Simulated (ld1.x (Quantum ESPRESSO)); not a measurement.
# Pseudopotential generation for Tm: ultrasoft, PBEsol, part 2 of 2

Do these settings give a usable potential? It is generated, then checked for transferability, scattering, ghosts and hardness.

ld1.x (Quantum ESPRESSO) 7.5; PBEsol, scalar-relativistic. Earlier steps stand in the parts before.

**3. Transferability test**

Contents of Tm.test.in:

```
 &input
   title='Tm', zed=69., rel=1, dft='PBESOL', iswitch=2,
   config='[Xe] 4f13 5d0 6s2 6p0'
 /
 &test
   file_pseudo='Tm.UPF', nconf=8,
   configts(1)='4f13 5s2 5p6 5d0 6s2 6p0',
   configts(2)='4f13 5s2 5p6 5d0 6s1 6p0',
   configts(3)='4f13 5s2 5p6 5d0 6s0 6p0',
   configts(4)='4f12 5s2 5p6 5d0 6s0 6p0',
   configts(5)='4f13 5s2 5p6 5d1 6s0 6p0',
   configts(6)='4f14 5s2 5p6 5d0 6s0 6p0',
   configts(7)='4f13 5s1 5p6 5d0 6s2 6p0',
   configts(8)='4f13 5s2 5p6 5d0 6s0 6p1'
 /
```

Command:

```
$ ld1.x < Tm.test.in > Tm.test.out
```

Tm.test.out, the pseudopotential blocks:

```text
     ---------------------- Testing the pseudopotential ----------------------

     Tm
     scalar relativistic calculation

     atomic number is 69.00   valence charge is 23.00
     dft =PBESOL   lsd =0 sic =0 latt =0  beta=0.20 tr2=1.0E-14
     mesh =1269 r(mesh) = 101.07810 xmin = -7.00 dx = 0.01250

     n l     nl             e AE (Ry)        e PS (Ry)    De AE-PS (Ry)
     4 3     4F   1(13.00)       -0.23060       -0.23057       -0.00004
     1 0     5S   1( 2.00)       -3.92639       -3.92637       -0.00003
     2 1     5P   1( 6.00)       -1.97978       -1.97975       -0.00002
     3 2     5D   1( 0.00)       -0.05901       -0.05900       -0.00001
     2 0     6S   1( 2.00)       -0.28605       -0.28604       -0.00001
     3 1     6P   1( 0.00)       -0.08075       -0.08075       -0.00000

     eps = 7.2E-15  iter = 15

     Etot =  -27126.386792 Ry,  -13563.193396 Ha, -369073.294223 eV
     Etotps =  -544.677085 Ry,    -272.338543 Ha,   -7410.709272 eV

     Ekin =     115.935382 Ry,      57.967691 Ha,    1577.381230 eV
     Encl =   -1144.095093 Ry,    -572.047547 Ha,  -15566.206745 eV
     Ehrt =     423.679217 Ry,     211.839608 Ha,    5764.449408 eV
     Ecxc =    -166.870059 Ry,     -83.435030 Ha,   -2270.382819 eV
     (Ecc =    -104.294930 Ry,     -52.147465 Ha,   -1419.004806 eV)
     Epseu=     226.673469 Ry,     113.336734 Ha,    3084.049654 eV

     ---------------------- End of pseudopotential test ----------------------

     ---------------------- Testing the pseudopotential ----------------------

     Tm
     [...]
     n l     nl             e AE (Ry)        e PS (Ry)    De AE-PS (Ry)
     4 3     4F   1(13.00)       -0.72063       -0.71843       -0.00221
     1 0     5S   1( 2.00)       -4.42226       -4.42241        0.00015
     2 1     5P   1( 6.00)       -2.47462       -2.47457       -0.00005
     3 2     5D   1( 0.00)       -0.48335       -0.48349        0.00013
     2 0     6S   1( 1.00)       -0.67266       -0.67271        0.00005
     3 1     6P   1( 0.00)       -0.40139       -0.40147        0.00008

     eps = 5.8E-15  iter =  9

     Etot =  -27125.911259 Ry,  -13562.955630 Ha, -369066.824272 eV
     Etotps =  -544.201374 Ry,    -272.100687 Ha,   -7404.236889 eV
     dEtot_ae =       0.475533 Ry
     dEtot_ps =       0.475711 Ry,   Delta E=      -0.000179 Ry

     [...]
     ---------------------- End of pseudopotential test ----------------------

     ---------------------- Testing the pseudopotential ----------------------

     Tm
     [...]
     n l     nl             e AE (Ry)        e PS (Ry)    De AE-PS (Ry)
     4 3     4F   1(13.00)       -1.29225       -1.28716       -0.00509  !
     1 0     5S   1( 2.00)       -5.00173       -5.00192        0.00019
     2 1     5P   1( 6.00)       -3.04993       -3.04970       -0.00023
     3 2     5D   1( 0.00)       -0.98175       -0.98208        0.00034
     2 0     6S   1( 0.00)       -1.09336       -1.09360        0.00024
     3 1     6P   1( 0.00)       -0.75031       -0.75100        0.00069

     eps = 7.5E-15  iter = 14

     Etot =  -27125.030639 Ry,  -13562.515320 Ha, -369054.842831 eV
     Etotps =  -543.320254 Ry,    -271.660127 Ha,   -7392.248644 eV
     dEtot_ae =       1.356152 Ry
     dEtot_ps =       1.356831 Ry,   Delta E=      -0.000679 Ry

     [...]
     ---------------------- End of pseudopotential test ----------------------

     ---------------------- Testing the pseudopotential ----------------------

     Tm
     [...]
     n l     nl             e AE (Ry)        e PS (Ry)    De AE-PS (Ry)
     4 3     4F   1(12.00)       -2.63062       -2.69531        0.06469  !
     1 0     5S   1( 2.00)       -6.16866       -6.17335        0.00469
     2 1     5P   1( 6.00)       -4.13715       -4.15036        0.01321  !
     3 2     5D   1( 0.00)       -1.83583       -1.85090        0.01507  !
     2 0     6S   1( 0.00)       -1.74596       -1.74841        0.00245
     3 1     6P   1( 0.00)       -1.30062       -1.29796       -0.00266

     eps = 6.7E-16  iter = 16

     Etot =  -27123.085688 Ry,  -13561.542844 Ha, -369028.380419 eV
     Etotps =  -541.353769 Ry,    -270.676885 Ha,   -7365.493254 eV
     dEtot_ae =       3.301104 Ry
     dEtot_ps =       3.323316 Ry,   Delta E=      -0.022212 Ry

     [...]
     ---------------------- End of pseudopotential test ----------------------

     ---------------------- Testing the pseudopotential ----------------------

     Tm
     [...]
     n l     nl             e AE (Ry)        e PS (Ry)    De AE-PS (Ry)
     4 3     4F   1(13.00)       -0.60908       -0.60847       -0.00061
     1 0     5S   1( 2.00)       -4.30248       -4.30379        0.00131
     2 1     5P   1( 6.00)       -2.36214       -2.36323        0.00109
     3 2     5D   1( 1.00)       -0.41158       -0.41198        0.00040
     2 0     6S   1( 0.00)       -0.61837       -0.61819       -0.00018
     3 1     6P   1( 0.00)       -0.36414       -0.36387       -0.00027

     eps = 5.3E-15  iter = 16

     Etot =  -27125.712829 Ry,  -13562.856415 Ha, -369064.124496 eV
     Etotps =  -544.003090 Ry,    -272.001545 Ha,   -7401.539095 eV
     dEtot_ae =       0.673963 Ry
     dEtot_ps =       0.673996 Ry,   Delta E=      -0.000033 Ry

     [...]
     ---------------------- End of pseudopotential test ----------------------

     ---------------------- Testing the pseudopotential ----------------------

     Tm
     [...]
     n l     nl             e AE (Ry)        e PS (Ry)    De AE-PS (Ry)
     4 3     4F   1(14.00)       -0.26539       -0.25978       -0.00562  !
     1 0     5S   1( 2.00)       -4.05327       -4.06899        0.01572  !
     2 1     5P   1( 6.00)       -2.15509       -2.16955        0.01446  !
     3 2     5D   1( 0.00)       -0.32272       -0.33398        0.01126  !
     2 0     6S   1( 0.00)       -0.55684       -0.56440        0.00756  !
     3 1     6P   1( 0.00)       -0.32232       -0.33017        0.00784  !

     eps = 4.2E-15  iter = 21

     Etot =  -27125.775235 Ry,  -13562.887618 Ha, -369064.973576 eV
     Etotps =  -544.050425 Ry,    -272.025212 Ha,   -7402.183121 eV
     dEtot_ae =       0.611556 Ry
     dEtot_ps =       0.626661 Ry,   Delta E=      -0.015104 Ry

     [...]
     ---------------------- End of pseudopotential test ----------------------

     ---------------------- Testing the pseudopotential ----------------------

     Tm
     [...]
     n l     nl             e AE (Ry)        e PS (Ry)    De AE-PS (Ry)
     4 3     4F   1(13.00)       -1.17746       -1.17937        0.00191
     1 0     5S   1( 1.00)       -4.85713       -4.86309        0.00596  !
     2 1     5P   1( 6.00)       -2.86005       -2.86511        0.00507  !
     3 2     5D   1( 0.00)       -0.70049       -0.70231        0.00182
     2 0     6S   1( 2.00)       -0.79822       -0.79843        0.00022
     3 1     6P   1( 0.00)       -0.47791       -0.47925        0.00134

     eps = 6.1E-15  iter = 18

     Etot =  -27122.011452 Ry,  -13561.005726 Ha, -369013.764697 eV
     Etotps =  -540.295716 Ry,    -270.147858 Ha,   -7351.097703 eV
     dEtot_ae =       4.375339 Ry
     dEtot_ps =       4.381370 Ry,   Delta E=      -0.006030 Ry

     [...]
     ---------------------- End of pseudopotential test ----------------------

     ---------------------- Testing the pseudopotential ----------------------

     Tm
     [...]
     n l     nl             e AE (Ry)        e PS (Ry)    De AE-PS (Ry)
     4 3     4F   1(13.00)       -0.82795       -0.82520       -0.00274
     1 0     5S   1( 2.00)       -4.53416       -4.53359       -0.00057
     2 1     5P   1( 6.00)       -2.58434       -2.58348       -0.00087
     3 2     5D   1( 0.00)       -0.56176       -0.56154       -0.00022
     2 0     6S   1( 0.00)       -0.73086       -0.73080       -0.00006
     3 1     6P   1( 1.00)       -0.45908       -0.45910        0.00002

     eps = 1.7E-15  iter = 11

     Etot =  -27125.639935 Ry,  -13562.819968 Ha, -369063.132723 eV
     Etotps =  -543.929984 Ry,    -271.964992 Ha,   -7400.544444 eV
     dEtot_ae =       0.746856 Ry
     dEtot_ps =       0.747101 Ry,   Delta E=      -0.000245 Ry

     [...]
     ---------------------- End of pseudopotential test ----------------------
```

Energies count from the reference configuration 4f13 5s2 5p6 5d0 6s2 6p0; the error is all-electron less pseudo.

```csv
valence configuration,charge,ΔE all-electron (eV),error AE − PS (meV)
4f13 5s2 5p6 5d0 6s1 6p0,+1,6.470,-2.4
4f13 5s2 5p6 5d0 6s0 6p0,+2,18.451,-9.2
4f12 5s2 5p6 5d0 6s0 6p0,+3,44.914,-302
4f13 5s2 5p6 5d1 6s0 6p0,+1,9.170,-0.4
4f14 5s2 5p6 5d0 6s0 6p0,+1,8.321,-206
4f13 5s1 5p6 5d0 6s2 6p0,+1,59.530,-82
4f13 5s2 5p6 5d0 6s0 6p1,+1,10.161,-3.3
```

**4. Logarithmic derivatives**

Taken from the files of the generation run. The phase is arctan(r·u′/u) with u = r·R, unwrapped, with energies in Ry. A pole is an energy at which the radial function vanishes at the test radius. The pseudo phase is shifted by a multiple of π to meet the all-electron one at the reference energy. Levels narrower than the energy grid can be missing from the poles. Left out: p, where the overlap operator is not positive , so their phases aren't trusted. The last column is the largest difference on the grid between −1 and +1 Ry.

| channel | radius (bohr) | reference (Ry) | poles AE | poles PS | window around the reference with phases within 0.05 rad (Ry) | largest difference near zero (rad) |
| --- | --- | --- | --- | --- | --- | --- |
| s | 3.85 | -0.29 | -3.93, 0.52, 4.49 | -3.93, 0.52, 4.55 | below 2.2 | 0.000 |
| d | 3.85 | -0.06 | 0.24, 2.91 | 0.24, 2.90 | below 1.1 | 0.013 |
| f | 3.85 | -0.23 | -0.23, 2.11 | -0.23, 2.11 | the whole range | 0.001 |

Phases (rad) along the scan:

```csv
E (Ry),d AE,d PS,s AE,s PS
-6.00,1.464,1.464,1.460,1.460
-5.48,1.459,1.459,1.454,1.454
-4.96,1.454,1.454,1.447,1.447
-4.44,1.447,1.447,1.439,1.439
-3.92,1.439,1.439,-1.675,-1.675
-3.40,1.429,1.429,-1.724,-1.723
-2.88,1.416,1.416,-1.740,-1.740
-2.36,1.400,1.399,-1.763,-1.763
-1.84,1.376,1.376,-1.799,-1.799
-1.32,1.339,1.338,-1.867,-1.867
-0.80,1.262,1.261,-2.063,-2.063
-0.28,0.897,0.895,-3.664,-3.664
0.24,-1.566,-1.570,-4.607,-4.607
0.76,-1.890,-1.903,-4.773,-4.772
1.28,-2.958,-3.047,-4.893,-4.892
1.80,-4.399,-4.405,-5.133,-5.127
2.32,-4.614,-4.614,-6.619,-6.566
2.84,-4.703,-4.704,-7.567,-7.557
3.36,-4.767,-4.779,-7.732,-7.727
3.88,-4.841,-4.929,-7.802,-7.798
4.40,-4.993,-7.465,-7.847,-7.843
4.92,-6.002,-7.820,-7.884,-7.879
```

**5. Cutoff and ghost test in a Bessel basis**

This step uses the generator's waves and projectors in a separate script. Basis: spherical Bessel functions vanishing at 20 bohr, q² up to the cutoff; potential fixed at the reference.

No cutoffs are read. The overlap operator is not positive in p (lowest eigenvalue -0.023), so the test is not defined there. Ghost test: ghost state, bound below the all-electron valence or empty levels of the same l: s at -113.3 eV (p not tested).

**6. Results**

What follows sums up all 2 parts.

```
                                                quantity                                   value
                                                 cutoffs                          not determined
                                            bound ghosts                         s at -113.31 eV
                            largest test error (AE − PS)  -302 meV, for 4f12 5s2 5p6 5d0 6s0 6p0
largest phase difference near zero energy, channels read                               0.013 rad
         lowest eigenvalue of the overlap (Bessel basis)                              -0.023 (p)
               density cutoff estimated by the generator                                  594 Ry
```

A bound ghost (s) makes it unfit for use: electrons can fall into a state that the atom doesn't have. The overlap operator is not positive definite in p, so a plane-wave run would break down once the basis is large enough. By total energies transferability is poor: the largest error is 302 meV on 44.9 eV, for 4f12 5s2 5p6 5d0 6s0 6p0. No cutoffs are read. Near zero energy the phases of the channels with partial waves that could be evaluated agree within 0.013 rad.

Timing: the calculation behind this took 3.2 s of wall time on one thread of Intel Xeon 6975P-C. The machine was shared with other jobs.
